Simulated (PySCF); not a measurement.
**CH6AsCu (Cu(AsH3)Me): BLYP/def2-TZVP**

Aim: the vertical ionisation energy of CH6AsCu (Cu(AsH3)Me) at BLYP/def2-TZVP, from 2 runs. Input form: a Python script.

The results are computed with PySCF 2.14.0.

## (1) The system as given

CH6AsCu has 9 atoms, charge 0, and is taken as a singlet. SMILES: `[CH3][Cu]<-[AsH3]`. Geometry: a GFN2-xTB relaxation, a rough one for these elements and not checked as a minimum.

Bond lengths: Cu1–As2 2.361 Å, Cu1–C6 1.977 Å, As2–H3 1.483 Å, As2–H4 1.483 Å, As2–H5 1.483 Å, C6–H7 1.094 Å, C6–H8 1.094 Å, C6–H9 1.094 Å. Some angles: As2–Cu1–C6 178.8°, Cu1–As2–H3 122.5°, Cu1–As2–H4 125.5°, Cu1–As2–H5 122.0°, Cu1–C6–H7 113.7°, Cu1–C6–H8 113.7°, Cu1–C6–H9 113.5°, H3–As2–H4 92.7°, H3–As2–H5 92.6°, H4–As2–H5 92.7°.

## (2) A single-point energy at BLYP/def2-TZVP

File input.py:

```python
# Cu(AsH3)Me
from pyscf import gto, dft

mol = gto.M(
    atom='''
Cu    -0.027193    -0.049568    -0.560474
As    -0.042500    -0.090083     3.900792
H      2.309415    -0.271705     5.412610
H     -1.375362    -1.961744     5.504904
H     -0.992881     2.074674     5.403880
C      0.022979     0.056030    -4.294346
H     -1.857922     0.083488    -5.150146
H      0.980466    -1.559289    -5.157459
H      0.983017     1.718215    -5.059742
''',
    basis='def2-tzvp',
    verbose=3,
    unit='bohr',
    spin=0,
    max_memory=1860,
)

mf = dft.RKS(mol, xc='blyp')
mf.grids.level = 0
mf.conv_tol = 1e-10
mf.kernel()
if not mf.converged:
    mf = mf.newton().run(mf.mo_coeff, mf.mo_occ)

e_final = mf.e_tot
print(f'total energy: {e_final:.8f} hartree')
```

On the command line:

```sh
OMP_NUM_THREADS=1 python input.py
```

What it wrote:

```text
converged SCF energy = -3918.21430982644
total energy: -3918.21430983 hartree
```

Run time: 9 s. Hardware: 1 thread of Arm Neoverse V1, shared host; peak memory 0.79 GiB.

## (3) The doublet cation

File calc.py:

```python
from pyscf import gto, dft

mol = gto.M(
    atom='''
Cu      -0.014390      -0.026230      -0.296590
As      -0.022490      -0.047670       2.064210
H        1.222090      -0.143780       2.864230
H       -0.727810      -1.038110       2.913070
H       -0.525410       1.097870       2.859610
C        0.012160       0.029650      -2.272470
H       -0.983170       0.044180      -2.725340
H        0.518840      -0.825140      -2.729210
H        0.520190       0.909240      -2.677500
''',
    verbose=3,
    max_memory=1860,
    basis='def2-tzvp',
    spin=1,
    charge=1,
)

ks = dft.UKS(mol, xc='blyp')
ks.grids.level = 0
ks.conv_tol = 1e-10
ks.kernel()
if not ks.converged:
    ks = ks.newton().run(ks.mo_coeff, ks.mo_occ)

e_final = ks.e_tot
print('E = %.10f Eh' % e_final)
```

On the command line:

```sh
OMP_NUM_THREADS=1 python calc.py
```

What it wrote:

```text
WARN: HOMO -0.0115309446877318 >= LUMO -0.011530944687731

WARN: HOMO -0.513530869226314 >= LUMO -0.513293111569389

WARN: HOMO -0.445535213929503 >= LUMO -0.445883966834672

converged SCF energy = -3917.92166509151  <S^2> = 0.75178225  2S+1 = 2.0017815
E = -3917.9216650915 Eh
```

Wall time 13 s (1 thread of Arm Neoverse V1, shared host); peak memory 0.79 GiB.

## (4) Results

Level: BLYP/def2-TZVP.

| quantity | value |
| --- | --- |
| singlet CH6AsCu: total energy | -3918.21431 Eh |
| singlet CH6AsCu: dipole moment | 4.56 D |
| singlet CH6AsCu: HOMO energy | -4.81 eV |
| singlet CH6AsCu: LUMO energy | -1.19 eV |
| singlet CH6AsCu: HOMO–LUMO gap | 3.62 eV |
| doublet cation: total energy | -3917.92167 Eh |
| doublet cation: HOMO energy (highest over α and β) | -12.09 eV |
| doublet cation: LUMO energy (lowest over α and β) | -11.20 eV |
| doublet cation: ⟨S²⟩ | 0.752 |
| vertical ionisation energy (to the doublet cation) | 7.963 eV |

In words: Removing an electron at fixed nuclei costs 7.96 eV (768 kJ/mol). −ε(HOMO) before ionisation, 4.81 eV, is 3.16 eV below this ionisation energy. Mulliken charges (singlet CH6AsCu) run from -0.48 on C6 to +0.32 on As2. Mulliken charges (doublet cation) run from -0.27 on C6 to +0.33 on As2.
